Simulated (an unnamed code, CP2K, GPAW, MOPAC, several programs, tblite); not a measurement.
# SrCd2Se3 from cheap methods to r2SCAN, part 2 of 2

SrCd2Se3 is computed with 9 methods, up to r2SCAN.

Several programs; a static lattice, no spin polarisation. Earlier steps stand in the parts before.

## 6. PBE/SZV (small basis, CP2K 2026.2)

Contents of run.inp:

```
&GLOBAL
 PROJECT run
 RUN_TYPE ENERGY_FORCE
 PRINT_LEVEL LOW
&END GLOBAL
&FORCE_EVAL
 METHOD QS
 STRESS_TENSOR ANALYTICAL
 &DFT
  BASIS_SET_FILE_NAME BASIS_MOLOPT
  POTENTIAL_FILE_NAME GTH_POTENTIALS
  &QS
   EXTRAPOLATION USE_GUESS
  &END QS
  &MGRID
   CUTOFF 350
   REL_CUTOFF 50
  &END MGRID
  &XC
   &XC_FUNCTIONAL PBE
   &END XC_FUNCTIONAL
  &END XC
  &KPOINTS
   SCHEME MONKHORST-PACK 5 5 5
   SYMMETRY F
   FULL_GRID F
  &END KPOINTS
  &SCF
   ADDED_MOS 12
   EPS_SCF 1e-6
   MAX_SCF 80
   &DIAGONALIZATION
   &END DIAGONALIZATION
   &MIXING
    METHOD BROYDEN_MIXING
    ALPHA 0.3
   &END MIXING
   &SMEAR
    METHOD FERMI_DIRAC
    ELECTRONIC_TEMPERATURE [K] 232
   &END SMEAR
   &PRINT
    &ITERATION_INFO
    &END ITERATION_INFO
   &END PRINT
  &END SCF
  &PRINT
   &BAND_STRUCTURE
    FILE_NAME bands.bs
    ADDED_MOS 6
    &KPOINT_SET
     UNITS B_VECTOR
     SPECIAL_POINT 0.00000000 0.00000000 0.00000000
     NPOINTS 0
    &END KPOINT_SET
    &KPOINT_SET
     UNITS B_VECTOR
     SPECIAL_POINT 0.00000000 0.00000000 0.50000000
     NPOINTS 0
    &END KPOINT_SET
    &KPOINT_SET
     UNITS B_VECTOR
     SPECIAL_POINT 0.25000000 0.25000000 0.25000000
     NPOINTS 0
    &END KPOINT_SET
    &KPOINT_SET
     UNITS B_VECTOR
     SPECIAL_POINT 0.00000000 0.50000000 0.00000000
     NPOINTS 0
    &END KPOINT_SET
    &KPOINT_SET
     UNITS B_VECTOR
     SPECIAL_POINT 0.50000000 0.50000000 -0.50000000
     NPOINTS 0
    &END KPOINT_SET
    &KPOINT_SET
     UNITS B_VECTOR
     SPECIAL_POINT 0.26487918 0.73512082 -0.26487918
     NPOINTS 0
    &END KPOINT_SET
    &KPOINT_SET
     UNITS B_VECTOR
     SPECIAL_POINT -0.26487918 0.26487918 0.26487918
     NPOINTS 0
    &END KPOINT_SET
    &KPOINT_SET
     UNITS B_VECTOR
     SPECIAL_POINT -0.02975835 0.02975835 0.50000000
     NPOINTS 0
    &END KPOINT_SET
    &KPOINT_SET
     UNITS B_VECTOR
     SPECIAL_POINT 0.50000000 0.50000000 -0.02975835
     NPOINTS 0
    &END KPOINT_SET
    &KPOINT_SET
     UNITS B_VECTOR
     SPECIAL_POINT 0.32812500 -0.32812500 -0.50000000
     NPOINTS 0
    &END KPOINT_SET
    &KPOINT_SET
     UNITS B_VECTOR
     SPECIAL_POINT 0.25000000 0.00000000 0.00000000
     NPOINTS 0
    &END KPOINT_SET
    &KPOINT_SET
     UNITS B_VECTOR
     SPECIAL_POINT 0.00000000 0.25000000 0.00000000
     NPOINTS 0
    &END KPOINT_SET
    &KPOINT_SET
     UNITS B_VECTOR
     SPECIAL_POINT 0.00000000 0.00000000 0.25000000
     NPOINTS 0
    &END KPOINT_SET
    &KPOINT_SET
     UNITS B_VECTOR
     SPECIAL_POINT 0.25000000 0.25000000 0.00000000
     NPOINTS 0
    &END KPOINT_SET
    &KPOINT_SET
     UNITS B_VECTOR
     SPECIAL_POINT 0.25000000 0.00000000 0.25000000
     NPOINTS 0
    &END KPOINT_SET
    &KPOINT_SET
     UNITS B_VECTOR
     SPECIAL_POINT 0.00000000 0.25000000 0.25000000
     NPOINTS 0
    &END KPOINT_SET
   &END BAND_STRUCTURE
  &END PRINT
 &END DFT
 &SUBSYS
  &CELL
   A 9.15557502 0.00000000 0.00000000
   B 7.20778803 5.64555981 0.00000000
   C -8.18168152 -2.82277991 2.98606010
  &END CELL
  &COORD
   SCALED
   Sr 0.00000000 0.00000000 -0.00000000
   Se 0.82506994 0.82506994 -0.00000000
   Cd 0.33179864 0.33179864 -0.00000000
   Se 0.17493006 0.17493006 -0.00000000
   Cd 0.66820136 0.66820136 0.00000000
   Se 0.50000000 0.50000000 -0.00000000
  &END COORD
  &KIND Sr
   BASIS_SET SZV-MOLOPT-SR-GTH
   POTENTIAL GTH-PBE
  &END KIND
  &KIND Se
   BASIS_SET SZV-MOLOPT-SR-GTH
   POTENTIAL GTH-PBE
  &END KIND
  &KIND Cd
   BASIS_SET SZV-MOLOPT-SR-GTH
   POTENTIAL GTH-PBE
  &END KIND
 &END SUBSYS
 &PRINT
  &STRESS_TENSOR
  &END STRESS_TENSOR
  &FORCES
  &END FORCES
 &END PRINT
&END FORCE_EVAL
```

The run is started by

```bash
$ cp2k.psmp -i run.inp
```

The log of the run (excerpt; [...] marks lines left out):

```text
[...]
 CP2K| version string:                                       CP2K version 2026.2
[...]
                             - Atoms:                                          6
[...]
                             - Spherical basis functions:                     35
[...]
 Number of electrons:                                                         52
[...]
     1 NoMix/Diag. 0.30E+00     1.81330531      -151.5479933287 -1.52E+02
[...]
    15 Broy./Diag. 0.30E+00     0.00000054      -151.1938698876 -1.46E-06
  *** SCF run converged in    15 steps ***
[...]
  Overlap energy of the core charge distribution:               0.00000000023151
  Self energy of the core charge distribution:               -266.22255986239423
  Core Hamiltonian energy:                                     75.78726653713315
  Hartree energy:                                              63.37267574865258
  Exchange-correlation energy:                                -24.13120502195110
  Electronic entropic energy:                                  -0.00004728932847
  Fermi energy:                                                 0.21028270441209
  Total energy:                                              -151.19386988762156
  Total energy (extrapolated to T->0):                       -151.19384624295733
[...]
 ENERGY| Total FORCE_EVAL ( QS ) energy [hartree]           -151.193870872329342
 FORCES| Atomic forces [hartree/bohr]
 FORCES|   Atom     x               y               z               |f|
 FORCES|      1 -6.69920622E-09 -3.13108592E-09  6.24232337E-14   7.39479973E-09
 FORCES|      2 -4.40571981E-03 -1.51998047E-03  2.85870167E-09   4.66054800E-03
 FORCES|      3  1.56465115E-03  5.39701947E-04  1.57955433E-09   1.65511674E-03
 FORCES|      4  4.40569373E-03  1.52006439E-03 -2.85891464E-09   4.66055072E-03
 FORCES|      5 -1.56469875E-03 -5.39741587E-04 -1.57940026E-09   1.65517466E-03
 FORCES|      6  8.04035301E-08 -4.11433541E-08  1.22528069E-15   9.03188975E-08
 FORCES| Sum     2.93112166E-11  9.00873585E-12  4.75508742E-15
 FORCES| Total atomic force                                       3.06643892E-11
[...]
```

No gap; pressure 5.9 GPa.

Further single points at scaled volumes (the reference cell, shape and fractional coordinates held; logs not shown):

| volume (Å³/atom) | energy (meV/atom, from the lowest) |
| --- | --- |
| 22.64 | 265.2 |
| 24.18 | 123.1 |
| 25.72 | 41.9 |
| 27.27 | 4.8 |
| 28.81 | 0.0 |

A third-order Birch-Murnaghan fit gives V₀ = 28.30 Å³ an atom and B₀ = 50 GPa, with shape and fractional coordinates held.

## 7. PBE (plane waves, the unnamed code)

Contents of input.yaml:

```yaml
crystal:
  lattice:
    - [-2.1114633476, 2.1114633476, 8.654940723]
    - [2.1114633476, -2.1114633476, 8.654940723]
    - [2.1114633476, 2.1114633476, -8.654940723]
  atoms:
    - { symbol: Sr, position: [0.0, 0.0, 0.0] }
    - { symbol: Se, position: [0.8250699391, 0.8250699391, 0.0] }
    - { symbol: Cd, position: [0.33179864, 0.33179864, 0.0] }
    - { symbol: Se, position: [0.1749300609, 0.1749300609, 0.0] }
    - { symbol: Cd, position: [0.66820136, 0.66820136, 0.0] }
    - { symbol: Se, position: [0.5, 0.5, 0.0] }
kpoints:
  mp_grid: { grid: [8, 8, 8] }
  band_path:
    path:
      - [0.0, 0.0, 0.0]
      - [0.0, 0.0, 0.5]
      - [0.25, 0.25, 0.25]
      - [0.0, 0.5, 0.0]
      - [0.5, 0.5, -0.5]
      - [0.2648791769, 0.7351208231, -0.2648791769]
      - [-0.2648791769, 0.2648791769, 0.2648791769]
      - [-0.0297583538, 0.0297583538, 0.5]
      - [0.5, 0.5, -0.0297583538]
      - [0.328125, -0.328125, -0.5]
    npoints: 1
hamiltonian:
  xc: pbe
scf:
  occupations: { method: fermi_dirac, width: 0.02 }
  n_extra_bands: 5
output:
  forces: true
  stress: true
  eigenvalues: true
```

The run is started by

```bash
$ dft run input.yaml --threads 2 --pin off --max-ram 3686MiB --backend cpu --events-out ev --progress --plain --runs-dir out
```

The log of the run (excerpt; [...] marks lines left out):

```text
Warning: RAYON_NUM_THREADS=2 ignored (pool sized by the plan → 2); use --threads N
[...]
scf.n_extra_bands = 5 over 49 filled bands (N_el = 98.0): the run solves 54 bands
[...]
Pseudopotentials: kind: paw
Pseudopotential: Sr, paw, valence charge 10, recommended cutoff 420 eV (normal), Sr.paw
Pseudopotential: Se, paw, valence charge 16, recommended cutoff 420 eV (normal), Se.paw
Pseudopotential: Cd, paw, valence charge 20, recommended cutoff 420 eV (normal), Cd.paw
Functional definition: PBE
[...]
Crystal: 6 atoms, lattice volume = 154.345 Å³
Basis set: ecut = 420 eV, 2945 PW (Γ), FFT grids on a1+a3, a2+a3, a3, exchange–correlation on 60×60×128 points (8 copies of the dense FFT grid, shifted against one another)
Bands: 54, of which v1, the nominal top of the filled ones, is band 49 counted from 1 (48 counted from 0)
Symmetry: 16 space group operations
[...]
SCF iter   7: F=-36466.171127 eV  HF=-36466.171127 eV  |F-HF|=9.68e-10  |Δ(HF+E_count)|=   1.52e-7  Δρ=3.13e-6  dr2=1.56e-8  ethr=1.02e-10  ⟨swp⟩=8.3  Hψ=13585  notcnv=0
[...]
NSCF: frozen V_eff on 10 k-points
SCF converged after 7 iterations
Free energy (F): -36466.171127 eV
[...]
E sigma→0 (E₀):  -36466.171079 eV
Entropy (-TS):   -0.000097 eV (-0.016 meV/atom)
Fermi energy:    8.905824 eV
[...]
--- Forces (eV/Å), atoms counted from 1 ---
  atom   1  Sr    -0.00000000    -0.00000000     0.00000000
  atom   2  Se     0.00000000    -0.00000000     0.01164637
  atom   3  Cd    -0.00000000    -0.00000000     0.05527204
  atom   4  Se    -0.00000000    -0.00000000    -0.01164637
  atom   5  Cd    -0.00000000    -0.00000000    -0.05527204
  atom   6  Se    -0.00000000     0.00000000     0.00000000
[...]
--- Stress (GPa, compression-positive) ---
        1.115949       0.000000       0.000000
        0.000000       1.115949       0.000000
        0.000000       0.000000       1.356469
  P = ⅓ Tr σ = 1.1961 GPa (11.961 kbar)
--- Band table (eV; the first three rows and the last of 59) ---
[...]
```

Run time: 20 s. Hardware: 2 threads of Arm Neoverse V1, shared host; peak memory 0.64 GiB.

Gap 0.09 eV; pressure 1.2 GPa.

An earlier relaxation at this level, not shown, gives 26.31 Å³ an atom.

Further single points at scaled volumes (its own cell, shape and fractional coordinates held; logs not shown):

| volume (Å³/atom) | energy (meV/atom, from the lowest) |
| --- | --- |
| 24.73 | 16.7 |
| 25.52 | 3.9 |
| 26.31 | 0.0 |
| 27.10 | 3.6 |
| 27.89 | 13.4 |

A third-order Birch-Murnaghan fit gives V₀ = 26.31 Å³ an atom and B₀ = 50 GPa, with shape and fractional coordinates held.

## 8. r2SCAN (plane waves, the unnamed code)

Edit input.yaml of step 7 so:

```diff
@@ -28,3 +28,3 @@
 hamiltonian:
-  xc: pbe
+  xc: r2scan
 scf:
```

The run is started by

```bash
$ dft run input.yaml --threads 2 --pin off --max-ram 3686MiB --backend cpu --events-out ev --progress --plain --runs-dir out
```

The log of the run (excerpt; [...] marks lines left out):

```text
Warning: RAYON_NUM_THREADS=2 ignored (pool sized by the plan → 2); use --threads N
[...]
scf.n_extra_bands = 5 over 49 filled bands (N_el = 98.0): the run solves 54 bands
[...]
[... 1 set-up line as earlier in the session ...]
Pseudopotential: Sr, paw, valence charge 10, recommended cutoff 500 eV (meta_gga), Sr.paw
Pseudopotential: Se, paw, valence charge 16, recommended cutoff 500 eV (meta_gga), Se.paw
Pseudopotential: Cd, paw, valence charge 20, recommended cutoff 500 eV (meta_gga), Cd.paw
Functional definition: r2SCAN
[...]
Crystal: 6 atoms, lattice volume = 154.345 Å³
Basis set: ecut = 500 eV, 3927 PW (Γ), FFT grids on a1+a3, a2+a3, a3, exchange–correlation on 128×128×288 points (64 copies of the dense FFT grid, shifted against one another)
Bands: 54, of which v1, the nominal top of the filled ones, is band 49 counted from 1 (48 counted from 0)
[... 1 set-up line as earlier in the session ...]
[...]
SCF iter   7: F=-36532.918180 eV  HF=-36532.918180 eV  |F-HF|=8.98e-8  |Δ(HF+E_count)|=   5.95e-8  Δρ=5.62e-6  dr2=8.81e-8  dr2_τ=7.36e-9  ethr=1.02e-10  ⟨swp⟩=10.8  Hψ=15351  notcnv=0
[...]
NSCF: frozen V_eff on 10 k-points
SCF converged after 7 iterations
Free energy (F): -36532.918180 eV
[...]
E sigma→0 (E₀):  -36532.918180 eV
Fermi energy:    8.908815 eV
[...]
--- Forces (eV/Å), atoms counted from 1 ---
  atom   1  Sr     0.00000000     0.00000000    -0.00000000
  atom   2  Se     0.00000000    -0.00000000    -0.00140492
  atom   3  Cd    -0.00000000    -0.00000000    -0.00195994
  atom   4  Se     0.00000000     0.00000000     0.00140492
  atom   5  Cd     0.00000000     0.00000000     0.00195994
  atom   6  Se    -0.00000000     0.00000000     0.00000000
[...]
--- Stress (GPa, compression-positive) ---
       -0.003397      -0.000000       0.000000
       -0.000000      -0.003397       0.000000
        0.000000       0.000000      -0.006552
  P = ⅓ Tr σ = -0.0044 GPa (-0.044 kbar)
--- Band table (eV; the first three rows and the last of 59) ---
[...]
```

It took 36 s on 2 threads of Arm Neoverse V1, shared host; peak memory 0.96 GiB.

Gap 0.64 eV; pressure 0.0 GPa.

An earlier relaxation at this level, not shown, gives 25.72 Å³ an atom.

Further single points at scaled volumes (its own cell, shape and fractional coordinates held; logs not shown):

| volume (Å³/atom) | energy (meV/atom, from the lowest) |
| --- | --- |
| 24.18 | 18.6 |
| 24.95 | 4.4 |
| 25.72 | 0.0 |
| 26.50 | 4.0 |
| 27.27 | 15.0 |

A third-order Birch-Murnaghan fit gives V₀ = 25.72 Å³ an atom and B₀ = 57 GPa, with shape and fractional coordinates held.

## 9. GLLB-SC (GPAW): no result

Contents of run.py:

```python
import json
from ase import Atoms
from gpaw import GPAW, PW, FermiDirac

atoms = Atoms(['Sr', 'Se', 'Cd', 'Se', 'Cd', 'Se'],
              cell=[[-2.11146335, 2.11146335, 8.65494072], [2.11146335, -2.11146335, 8.65494072], [2.11146335, 2.11146335, -8.65494072]],
              scaled_positions=[[0.0, 0.0, 0.0], [0.825069939, 0.825069939, 0.0], [0.33179864, 0.33179864, 0.0], [0.174930061, 0.174930061, 0.0], [0.66820136, 0.66820136, 0.0], [0.5, 0.5, 0.0]],
              pbc=True)
calc = GPAW(mode=PW(400), xc='GLLBSC', kpts={'size': (6, 6, 6), 'gamma': True},
            occupations=FermiDirac(0.02), maxiter=100, legacy_gpaw=True, txt='gpaw.txt')
atoms.calc = calc
res = {'energy': atoms.get_potential_energy(force_consistent=True)}
res['electrons'] = calc.get_number_of_electrons()
res['k'] = calc.get_ibz_k_points().tolist()
res['levels'] = [calc.get_eigenvalues(kpt=i).tolist() for i in range(len(res['k']))]
points = [[0.0, 0.0, 0.0], [0.0, 0.0, 0.5], [0.25, 0.25, 0.25], [0.0, 0.5, 0.0], [0.5, 0.5, -0.5], [0.264879, 0.735121, -0.264879], [-0.264879, 0.264879, 0.264879], [-0.029758, 0.029758, 0.5], [0.5, 0.5, -0.029758], [0.328125, -0.328125, -0.5]]
bands = calc.fixed_density(kpts=points, symmetry='off', nbands=round(res['electrons']) // 2 + 6, convergence={'bands': -2}, txt='bands.txt')
res['points'] = [bands.get_eigenvalues(kpt=i).tolist() for i in range(len(points))]
homo, lumo = bands.get_homo_lumo()
potential = calc.hamiltonian.xc.response.calculate_discontinuity_potential(homo, lumo)
res['discontinuity'] = bands.hamiltonian.xc.response.calculate_discontinuity(potential)
json.dump(res, open('results.json', 'w'))
print('free energy (eV):', round(res['energy'], 5))
```

The run is started by

```bash
$ python run.py
```

The log of the run:

```text
[... start of the log left out ...]

Positions:
   0 Sr     0.000000    0.000000    0.000000    ( 0.0000,  0.0000,  0.0000)
   1 Se    -0.000000    0.000000   14.281863    ( 0.0000,  0.0000,  0.0000)
   2 Cd     0.000000   -0.000000    5.743395    ( 0.0000,  0.0000,  0.0000)
   3 Se     0.000000   -0.000000    3.028019    ( 0.0000,  0.0000,  0.0000)
   4 Cd    -0.000000    0.000000   11.566486    ( 0.0000,  0.0000,  0.0000)
   5 Se     0.000000    0.000000    8.654941    ( 0.0000,  0.0000,  0.0000)

Unit cell:
           periodic     x           y           z      points  spacing
  1. axis:    yes   -2.111463    2.111463    8.654941    45     0.0912
  2. axis:    yes    2.111463   -2.111463    8.654941    45     0.0912
  3. axis:    yes    2.111463    2.111463   -8.654941    45     0.0664

  Lengths:   9.155575   9.155575   9.155575
  Angles:  153.332787 153.332787  38.070118

Effective grid spacing dv^(1/3) = 0.1192

iter:   1   -24.305303
iter:   2   -24.223160   -0.79  -1.12
iter:   3   -21.500207   -1.59  -1.05
iter:   4   -21.223651   -1.92  -1.45
iter:   5   -21.285173   -2.08  -1.29
iter:   6   -21.115371   -2.84  -1.78
iter:   7   -21.119544   -3.27  -1.84
iter:   8   -21.172046   -3.27  -1.87
iter:   9   -21.258979   -3.22  -2.19
iter:  10   -21.241737   -4.22  -2.81
iter:  11   -21.229187   -4.65  -3.03
iter:  12   -21.223911c  -5.21  -3.28
```

The run met its time limit.

## 10. Accuracy

Run the same way but not shown above: PM7, coarse PBE.

Gap and time are those of the single point on the reference cell; the volume comes from each method's relaxation, or else from its energy curve; the modulus is at fixed shape. Times are rough (shared host).

| method | kind | gap (eV) | volume (Å³/atom) | B₀ (GPa) | atoms computed | CPU time |
| --- | --- | --- | --- | --- | --- | --- |
| PM6 | semi-empirical | – | – | – | 48 | – |
| PM7 | semi-empirical | 4.29 | – | – | 48 | – |
| GFN1-xTB (tblite) | tight binding | – | – | – | 48 | – |
| GFN2-xTB (tblite) | tight binding | 0.08 | – | – | 48 | – |
| PBE/DZVP | small basis | 0.06 | 26.67 | 50 | 6 | – |
| PBE/SZV | small basis | 0.00 | 28.30 | 50 | 6 | – |
| coarse PBE | low cutoff and mesh | 0.09 | – | – | 6 | 5.7 s |
| PBE | plane waves | 0.09 | 26.31 | 50 | 6 | 39 s |
| r2SCAN | plane waves | 0.64 | 25.72 | 57 | 6 | 72 s |

## 11. What came out

This closing draws on all 2 parts.

```
                                               quantity                                                              value
                                                 r2SCAN                              gap 0.64 eV, 25.72 Å³/atom, B₀ 57 GPa
         gap: nearest and farthest of the other methods  GFN2-xTB (tblite), coarse PBE (about 0.56 eV off); PM7 (+3.65 eV)
      volume: nearest and farthest of the other methods                               PBE/DZVP (+3.7 %), PBE/SZV (+10.0 %)
bulk modulus: nearest and farthest of the other methods                                 PBE/DZVP, PBE/SZV (about 13 % off)
```

**Reading.** For the gap (full PBE left aside), GFN2-xTB (tblite), coarse PBE tie for nearest to r2SCAN; PM7 is farthest. Among the 2 methods compared for the volume (full PBE left aside), PBE/DZVP is nearest to r2SCAN and PBE/SZV farthest. For the bulk modulus (full PBE left aside), PBE/DZVP, PBE/SZV tie for nearest to r2SCAN. A minimal basis or a coarse cutoff and mesh shifts results by its own error, so closeness to r2SCAN can be chance. Cluster runs see only the k-points that fold onto the zone centre, so their gaps can miss the band edges. GFN1-xTB (tblite), PM6 ended in an unphysical state and are left out of the comparison. No volume is given for PM7, GFN2-xTB (tblite), coarse PBE, which can hide a larger miss. Overlaps count as a gap of zero in the misses; they are PBE/SZV -0.09 eV. PBE/SZV disagrees with r2SCAN even on whether there is a gap. r2SCAN is a yardstick, not the truth: it usually gives gaps below the measured ones.
